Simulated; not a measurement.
# B3LYP/6-31G(d) (spherical functions) run of C2H6O (ethanol)

Aim: the electronic atomisation energy of C2H6O (ethanol) at B3LYP/6-31G* (spherical functions), from 4 runs. 

The results are computed with an electronic-structure code.

## Step 1: The structure to begin with

C2H6O: 9 atoms, total charge 0, spin state singlet. As SMILES, `CCO`. Geometry: relaxed at PBE0-D4/def2-TZVP.

Bond lengths: C1–C2 1.513 Å, C2–O3 1.413 Å, C1–H4 1.093 Å, C1–H5 1.092 Å, C1–H6 1.095 Å, C2–H7 1.093 Å, C2–H8 1.099 Å, O3–H9 0.961 Å. Some angles: C1–C2–O3 112.9°, C1–C2–H7 110.3°, C1–C2–H8 110.2°, O3–C2–H7 105.5°, O3–C2–H8 110.8°, C2–C1–H4 110.8°, C2–C1–H5 110.6°, C2–C1–H6 111.1°, C2–O3–H9 108.2°, H7–C2–H8 107.0°.

## Step 2: The energy at B3LYP/6-31G(d) (spherical functions)

molecule.yaml

```yaml
crystal:
  periodic: [false, false, false]
  atoms:
    - {symbol: C, position_ang: [-0.536400, 0.571600, -0.468400]}
    - {symbol: C, position_ang: [0.307400, -0.600000, -0.015300]}
    - {symbol: O, position_ang: [1.205500, -0.261400, 1.021600]}
    - {symbol: H, position_ang: [-1.182000, 0.285400, -1.302900]}
    - {symbol: H, position_ang: [0.097600, 1.400900, -0.789000]}
    - {symbol: H, position_ang: [-1.181600, 0.928100, 0.340800]}
    - {symbol: H, position_ang: [0.932300, -0.956600, -0.837500]}
    - {symbol: H, position_ang: [-0.337800, -1.437600, 0.285600]}
    - {symbol: H, position_ang: [0.695000, 0.069600, 1.765000]}
basis:
  gaussian: {orbitals: 6-31G_st_-spherical.json}
hamiltonian: {xc: {name: B3LYP}}
accuracy: high
output: {orbitals: {seedname: orbitals}}
```

The basis set 6-31G* is read from a file made from the Basis Set Exchange's data (not shown).

The run is started by

```bash
dft run molecule.yaml --threads 1 --pin off --max-ram 3480MiB --events-out events.jsonl --progress --plain --runs-dir runs
```

Output:

```text
Warning: RAYON_NUM_THREADS=1 ignored (pool sized by the plan → 1); use --threads N
Functional definition: B3LYP
  name "B3LYP"
  parameter a0 = 0.2
  parameter ax = 0.72
  parameter ac = 0.81
  exchange = (1 - a0 - ax)*slater_x + ax*b88_x + a0*exact_x
  correlation = (1 - ac)*vwn_rpa_c + ac*lyp_c
1322 factors; integrals over basis functions are off by at most 3.1e-9 eV
mean field evaluation 1: about -4213.0310 eV, gradient 5.1e1 eV
mean field evaluation 2: about -4210.2016 eV, gradient 6.4e1 eV
mean field evaluation 4: about -4218.6097 eV, gradient 2.3e0 eV
mean field evaluation 8: about -4218.6119 eV, gradient 6.8e-2 eV
mean field evaluation 16: about -4218.6119 eV, gradient 1.4e-6 eV
mean field -4218.61187733 eV, -155.0311270140 hartree, gradient 2.4e-8 eV, S^2 0.000000; 0 other end points of the search recorded, 0 dependent functions left out
reference -4218.61190721 eV, -155.0311281121 hartree; 13, 13 occupied and 41, 41 virtual orbitals, 1322 factors
Total energy: -4218.61190721 eV, -155.0311281121 hartree
```

It took 3.3 s on 1 thread of Arm Neoverse V1, shared host; peak memory 0.15 GiB.

## Step 3: The C atom, same level

molecule.yaml

```yaml
crystal:
  periodic: [false, false, false]
  atoms:
    - {symbol: C, position_ang: [0.000000, 0.000000, 0.000000]}
basis:
  gaussian:
    orbitals: 6-31G_st_-spherical.json
magnetization:
  spin_polarized: true
  initial_magnetization: 2
hamiltonian:
  xc: {name: B3LYP}
accuracy: high
```

The basis set 6-31G* is read from a file made from the Basis Set Exchange's data (not shown).

Run the same way, it converges to -37.84469 Eh (log not shown).

## Step 4: The H atom, same level

job.yaml

```yaml
crystal:
  periodic: [false, false, false]
  atoms:
    - {symbol: H, position_ang: [0.000000, 0.000000, 0.000000]}
basis:
  gaussian:
    orbitals: "6-31G*"
total_charge: 0
magnetization:
  spin_polarized: true
  initial_magnetization: 1
hamiltonian:
  xc: {name: B3LYP}
accuracy: high
```

The run is started by

```bash
dft run job.yaml --threads 1 --pin off --max-ram 3480MiB --events-out events.jsonl --progress --plain --runs-dir runs
```

Output:

```text
Warning: RAYON_NUM_THREADS=1 ignored (pool sized by the plan → 1); use --threads N
Functional definition: B3LYP
  name "B3LYP"
  parameter a0 = 0.2
  parameter ax = 0.72
  parameter ac = 0.81
  exchange = (1 - a0 - ax)*slater_x + ax*b88_x + a0*exact_x
  correlation = (1 - ac)*vwn_rpa_c + ac*lyp_c
3 factors; integrals over basis functions are off by at most 5.4e-10 eV
mean field evaluation 1: about -13.6135 eV, gradient 2.1e-1 eV
mean field evaluation 2: about -13.6127 eV, gradient 2.0e-1 eV
mean field evaluation 4: about -13.6131 eV, gradient 4.2e-7 eV
mean field evaluation 8: about -13.6131 eV, gradient 8.0e-10 eV
mean field -13.61309805 eV, -0.5002721262 hartree, gradient 8.6e-9 eV, S^2 0.750000; 0 other end points of the search recorded, 0 dependent functions left out
reference -13.61311596 eV, -0.5002727842 hartree; 1, 0 occupied and 1, 2 virtual orbitals, 3 factors
Total energy: -13.61311596 eV, -0.5002727842 hartree
```

It took 0.12 s on 1 thread of Arm Neoverse V1, shared host.

## Step 5: The O atom, same level

input.yaml

```yaml
crystal:
  periodic: [false, false, false]
  atoms:
    - symbol: O
      position_ang: [0.000000, 0.000000, 0.000000]
basis:
  gaussian:
    orbitals: 6-31G_st_-spherical.json
magnetization:
  spin_polarized: true
  initial_magnetization: 2
hamiltonian:
  xc: {name: B3LYP}
accuracy: high
```

The basis set 6-31G* is read from a file made from the Basis Set Exchange's data (not shown).

The run is started by

```bash
dft run input.yaml --threads 1 --pin off --max-ram 3480MiB --events-out events.jsonl --progress --plain --runs-dir runs
```

Output:

```text
Warning: RAYON_NUM_THREADS=1 ignored (pool sized by the plan → 1); use --threads N
Functional definition: B3LYP
  name "B3LYP"
  parameter a0 = 0.2
  parameter ax = 0.72
  parameter ac = 0.81
  exchange = (1 - a0 - ax)*slater_x + ax*b88_x + a0*exact_x
  correlation = (1 - ac)*vwn_rpa_c + ac*lyp_c
96 factors; integrals over basis functions are off by at most 1.3e-9 eV
mean field evaluation 1: about -2042.3583 eV, gradient 5.4e0 eV
mean field evaluation 2: about -2042.4299 eV, gradient 3.3e0 eV
mean field evaluation 4: about -2042.4706 eV, gradient 1.8e-2 eV
mean field evaluation 8: about -2042.4704 eV, gradient 1.5e-4 eV
mean field -2042.47041935 eV, -75.0594034748 hartree, gradient 7.8e-10 eV, S^2 2.002219; 0 other end points of the search recorded, 0 dependent functions left out
reference -2042.47043006 eV, -75.0594038687 hartree; 5, 3 occupied and 9, 11 virtual orbitals, 96 factors
Total energy: -2042.47043006 eV, -75.0594038687 hartree
```

It took 0.32 s on 1 thread of Arm Neoverse V1, shared host.

## Step 6: Summary of results

Level: B3LYP/6-31G* (spherical functions).

| quantity | value |
| --- | --- |
| molecule: total energy | -155.03113 Eh |
| molecule: HOMO energy | -7.14 eV |
| molecule: LUMO energy | 2.15 eV |
| molecule: HOMO–LUMO gap | 9.29 eV |
| C atom: total energy | -37.84469 Eh |
| C atom: ⟨S²⟩ | 2.002 |
| H atom: total energy | -0.50027 Eh |
| H atom: ⟨S²⟩ | 0.750 |
| O atom: total energy | -75.05940 Eh |
| O atom: ⟨S²⟩ | 2.002 |
| electronic atomisation energy | 34.850 eV |

What this shows: Taking the molecule apart into free atoms costs 34.85 eV (3362 kJ/mol), before zero-point energy and without spin-orbit coupling.
